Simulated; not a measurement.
This script for energies of removing a hydrogen of Cl2H4SSi2, SMILES [SiH3]S[SiH](Cl)Cl with the program's Python interface holds a mistake.

Script `cl2h4ssi2.py`:
```python
"""Cost of removing each kind of hydrogen from Cl2H4SSi2, fragments frozen."""

import dft as az


def energy(molecule, charge=0, unpaired=0):
    calc = (
        molecule.calculation()
        .basis(gaussian="def2-TZVP")
        .functional("pbe")
        .kpoints(2, 2, 2)
    )
    if charge:
        calc = calc.charge(charge)
    if unpaired:
        calc = calc.spin("collinear", total=unpaired)
    report = calc.run(threads=1, backend="cpu").report
    if report["published_state_doubts"]:
        print("  doubts:", report["published_state_doubts"])
    return report["free_energy_ev"]

def without(molecule, index):
    rest = az.Crystal.molecule()
    for i, site in enumerate(molecule.cartesian_sites):
        if i != index:
            rest = rest.atom(site.symbol, site.position_ang)
    return rest


def main() -> None:
    cl2h4ssi2 = (
        az.Crystal.molecule()
        .atom("Si", (-0.7731, -0.4461, -1.3528))
        .atom("S", (1.0285, -0.9887, -0.4994))
        .atom("Si", (0.7299, 0.2237, 1.2127))
        .atom("Cl", (2.1233, -0.3813, 2.6874))
        .atom("Cl", (1.2738, 2.1545, 0.8197))
        .atom("H", (-0.8415, 1.0817, -1.5683))
        .atom("H", (-0.9543, -1.0872, -2.6633))
        .atom("H", (-1.8847, -0.7848, -0.4638))
        .atom("H", (-0.6134, 0.1819, 1.8107))
    )

    whole = energy(cl2h4ssi2, 0)
    hydrogen = energy(az.Crystal.molecule().atom("H", (0, 0, 0)), 0, 1)
    print(f"E(molecule) = {whole:.5f} eV, E(H) = {hydrogen:.5f} eV")
    for index in [7, 8]:
        radical = energy(without(cl2h4ssi2, index), 0, 1)
        print(f"H{index}: homolysis {96.485332 * (radical + hydrogen - whole):.1f} kJ/mol")


if __name__ == "__main__":
    main()
```

```console
$ python cl2h4ssi2.py
Traceback (most recent call last):
  File "cl2h4ssi2.py", line 53, in <module>
    main()
    ~~~~^^
  File "cl2h4ssi2.py", line 44, in main
    whole = energy(cl2h4ssi2, 0)
  File "cl2h4ssi2.py", line 17, in energy
    report = calc.run(threads=1, backend="cpu").report
             ~~~~~~~~^^^^^^^^^^^^^^^^^^^^^^^^^^
  ...
dft.RefusalError: invalid value for `basis.gaussian`: such a run doesn't read kpoints; remove what it names
```
(Library frames cut from the traceback.)

Find the fault and give the corrected script.

The fault: a molecule in a Gaussian basis takes no k-points. The change:

```diff
--- before
+++ after
@@ -10,3 +10,2 @@
         .functional("pbe")
-        .kpoints(2, 2, 2)
     )
```

With that change:

```console
$ python cl2h4ssi2.py
E(molecule) = -51683.57008 eV, E(H) = -13.59523 eV
H7: homolysis 365.8 kJ/mol
H8: homolysis 361.8 kJ/mol
```

What to keep in mind:
- Total energies depend on the basis set; only differences at equal settings carry meaning.
- The geometry is a force-field or estimated start, not a minimum of this method, and the basis set is short of its limit. All parts are taken at fixed geometry, without zero-point energy.
- It ran for 42 s on 1 thread of Arm Neoverse V1 (shared host), peak memory 0.4 GiB.
